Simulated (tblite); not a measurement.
# CH6O2Si (SMILES OC[SiH2]O): GFN1-xTB

Aim: the energy difference between two shapes of CH6O2Si at GFN1-xTB, from 2 runs. 

The results are computed with tblite 0.8.0.

18 further runs of the same task are left out: 18 set aside as unsound or not needed.

## Step 1: The molecule

CH6O2Si: 10 atoms, total charge 0, spin state singlet. As SMILES, `OC[SiH2]O`. The shape was relaxed beforehand at GFN1-xTB. This is one conformer, not always the lowest.

Bond lengths: O1–C2 1.468 Å, C2–Si3 1.905 Å, Si3–O4 1.605 Å, O1–H5 0.963 Å, C2–H6 1.097 Å, C2–H7 1.098 Å, Si3–H8 1.456 Å, Si3–H9 1.442 Å, O4–H10 0.946 Å. Some angles: O1–C2–Si3 88.3°, C2–Si3–O4 108.9°, O1–C2–H6 106.6°, O1–C2–H7 109.6°, Si3–C2–H6 120.7°, Si3–C2–H7 122.3°, C2–O1–H5 109.7°, C2–Si3–H8 114.9°, C2–Si3–H9 106.9°, O4–Si3–H8 105.1°.

## Step 2: Vibrational wavenumbers at GFN1-xTB

Contents of geom.xyz:

```xyz
10

O     -1.379818     0.672353     0.100201
C     -0.153794     0.742504     0.903852
Si     0.419371    -0.870523     0.068734
O      0.715627    -0.577532    -1.481166
H     -1.312154     1.274802    -0.647412
H     -0.468399     0.748519     1.954393
H      0.346608     1.704208     0.729040
H      1.659589    -1.424610     0.592738
H     -0.663369    -1.814677     0.191264
H      0.836338    -0.455032    -2.411644
```

Contents of xtb_job.py:

```python
# GFN1-xTB harmonic vibrations
import json
import numpy as np
from tblite.interface import Calculator
from tblite.interface import symbols_to_numbers
from ase.data import atomic_masses

symbols = list(map(str, np.loadtxt("geom.xyz", skiprows=2, usecols=0, dtype=str, ndmin=1)))
numbers = np.array(symbols_to_numbers(symbols))
positions = np.loadtxt("geom.xyz", skiprows=2, usecols=(1, 2, 3), ndmin=2) / 0.5291772

calc = Calculator("GFN1-xTB", numbers, positions, charge=0, uhf=0)
calc.set("verbosity", 0)
calc.set("accuracy", 0.01)
wfn = calc.singlepoint()
h = 0.005  # bohr
n = positions.size
H, D = np.zeros((n, n)), np.zeros((n, 3))
for a in range(n):
    g, d = [], []
    for sign in (1, -1):
        x = positions.ravel().copy()
        x[a] += sign * h
        calc.update(x.reshape(-1, 3))
        y = calc.singlepoint()
        g.append(y.get('gradient').ravel())
        d.append(y.get('dipole'))
    H[a], D[a] = (g[0] - g[1]) / (2 * h), (d[0] - d[1]) / (2 * h)
mass = np.repeat(atomic_masses[numbers], 3)
H = (H + H.T) / 2 / np.sqrt(np.outer(mass, mass))
# project out translations and rotations
com = positions - atomic_masses[numbers] @ positions / atomic_masses[numbers].sum()
T = [np.tile(v, len(numbers)) for v in np.eye(3)] + [np.cross(com, v).ravel() for v in np.eye(3)]
U, sv, _ = np.linalg.svd((np.array(T) * np.sqrt(mass)).T)
Q = U[:, (sv > 1e-3 * sv.max()).sum():]
w, V = np.linalg.eigh(Q.T @ H @ Q)
freq = np.sign(w) * np.sqrt(np.abs(w)) * 5140.487
inten = (((Q @ V).T / np.sqrt(mass)) @ D) ** 2
inten = inten.sum(axis=1) * 974.88
print(f"E = {wfn.get('energy'):.8f} Eh, max gradient {np.abs(wfn.get('gradient')).max():.2e} Eh/bohr")
print("mode   frequency/cm^-1   IR/(km/mol)")
for i, (v, s) in enumerate(zip(freq, inten), 1):
    print(f"{i:4d} {v:14.2f} {s:14.3f}")
zpe = freq[freq > 0].sum() / 2 / 219474.63
print(f"imaginary modes: {(freq < -10).sum()}, zero-point energy {zpe:.6f} Eh = {zpe * 2625.4996:.4f} kJ/mol")
out = {k: np.asarray(wfn.get(k)).tolist() for k in ("energy", "gradient", "charges", "dipole", "orbital-energies", "orbital-occupations")}
out.update(symbols=symbols, positions=(positions * 0.529177210903).tolist(), frequencies=freq.tolist(), intensities=inten.tolist(), zpe=zpe)
json.dump(out, open("results.json", "w"))
```

Run with:

```sh
$ python xtb_job.py
```

The log of the run:

```text
E = -16.68558736 Eh, max gradient 2.93e-05 Eh/bohr
mode   frequency/cm^-1   IR/(km/mol)
   1         117.37        209.790
   2         169.25         64.246
   3         206.34        129.918
   4         281.07         35.324
   5         327.06        176.175
   6         370.87        167.249
   7         561.36         69.814
   8         632.51        103.010
   9         684.65         65.805
  10         713.27         67.534
  11         835.99        337.221
  12         906.11        219.243
  13         940.31        178.613
  14        1004.43         16.746
  15        1029.69        183.685
  16        1252.74         33.116
  17        1273.75         31.295
  18        1456.23         11.746
  19        2182.05        270.012
  20        2266.35        168.605
  21        2962.35         35.807
  22        2992.39         30.961
  23        3674.65         43.721
  24        3832.84        108.576
imaginary modes: 0, zero-point energy 0.069880 Eh = 183.4690 kJ/mol
```

Wall time 1.3 s (1 thread of Intel Xeon at 2.50GHz (Skylake/Cascade Lake), shared host).

## Step 3: The distorted shape: energy and forces at GFN1-xTB

Contents of calc.py:

```python
import json
import numpy as np
from ase import Atom, Atoms
from tblite.ase import TBLite
from ase.units import Debye

system = Atoms([
    Atom("O", (-1.574119, 1.011816, 1.135971)),
    Atom("C", (-0.269199, 0.657436, 1.580311)),
    Atom("Si", (0.307761, -1.001444, 0.822581)),
    Atom("O", (0.508370, -0.752070, -1.600070)),
    Atom("H", (-1.606879, 0.917956, 0.178451)),
    Atom("H", (-0.344239, 0.598196, 2.666001)),
    Atom("H", (0.426771, 1.480946, 1.358231)),
    Atom("H", (1.588591, -1.368454, 1.427921)),
    Atom("H", (-0.745959, -1.998044, 0.909411)),
    Atom("H", (1.173950, -0.211320, -2.018480)),
])
start = system.get_positions()

system.calc = TBLite(method="GFN1-xTB", accuracy=0.1, spin_polarization=1.0, verbosity=0)
print(f"Potential energy: {system.get_potential_energy():.6f} eV")
print(f"Dipole: {np.linalg.norm(system.get_dipole_moment()) / Debye:.4f} D")
for a, q in zip(system, system.get_charges()):
    print(f"{a.symbol}{a.index + 1} {q:+.4f}")
print("Forces (eV/angstrom):")
for a, F in zip(system, system.get_forces()):
    print(f"{a.symbol:<2} {F[0]:11.6f} {F[1]:11.6f} {F[2]:11.6f}")
json.dump(dict(energy=system.get_potential_energy(), forces=system.get_forces().tolist(), dipole=system.get_dipole_moment().tolist(), charges=system.get_charges().tolist(),
               symbols=system.get_chemical_symbols(), start=start.tolist(), final=system.positions.tolist()), open("results.json", "w"))
```

Run with:

```sh
$ python calc.py
```

The log of the run:

```text
Potential energy: -450.333842 eV
Dipole: 3.6063 D
O1 -0.5558
C2 +0.1154
Si3 +0.4426
O4 -0.6943
H5 +0.3523
H6 +0.0476
H7 +0.0321
H8 -0.0384
H9 -0.0125
H10 +0.3109
Forces (eV/angstrom):
O    -0.314483   -0.172313   -0.134566
C     0.356634   -0.093254   -0.547860
Si    0.216295    0.516636   -3.566994
O    -0.685968   -0.657275    4.676826
H    -0.129653    0.060310   -0.266834
H     0.138720   -0.009115    0.388393
H     0.151097    0.283253    0.163022
H    -0.069687   -0.076940   -0.473762
H     0.173530    0.043378   -0.411783
H     0.163515    0.105320    0.173558
```

It took 0.33 s on 1 thread of Intel Xeon at 2.50GHz (Skylake/Cascade Lake), shared host.

## Step 4: Outcome

At GFN1-xTB:

| quantity | value |
| --- | --- |
| first shape: total energy | -16.68559 Eh |
| first shape: dipole moment | 3.84 D |
| first shape: HOMO energy | -10.93 eV |
| first shape: LUMO energy | -4.18 eV |
| first shape: HOMO–LUMO gap | 6.75 eV |
| first shape: largest force on an atom | 0.002 eV/Å |
| first shape: lowest harmonic wavenumber | 117 cm⁻¹ |
| first shape: highest harmonic wavenumber | 3833 cm⁻¹ |
| first shape: zero-point energy | 183.5 kJ/mol |
| distorted shape: total energy | -16.54946 Eh |
| distorted shape: dipole moment | 3.61 D |
| distorted shape: largest force on an atom | 4.772 eV/Å |
| energy change with the atoms displaced | 3.704 eV |

In words: With the atoms displaced the energy rises by 3.70 eV (85 kcal/mol). All 24 modes (first shape) are real, so the shape is a minimum at this level. Mulliken charges (first shape) run from -0.53 on O1 to +0.37 on H10. Mulliken charges (distorted shape) run from -0.69 on O4 to +0.44 on Si3.
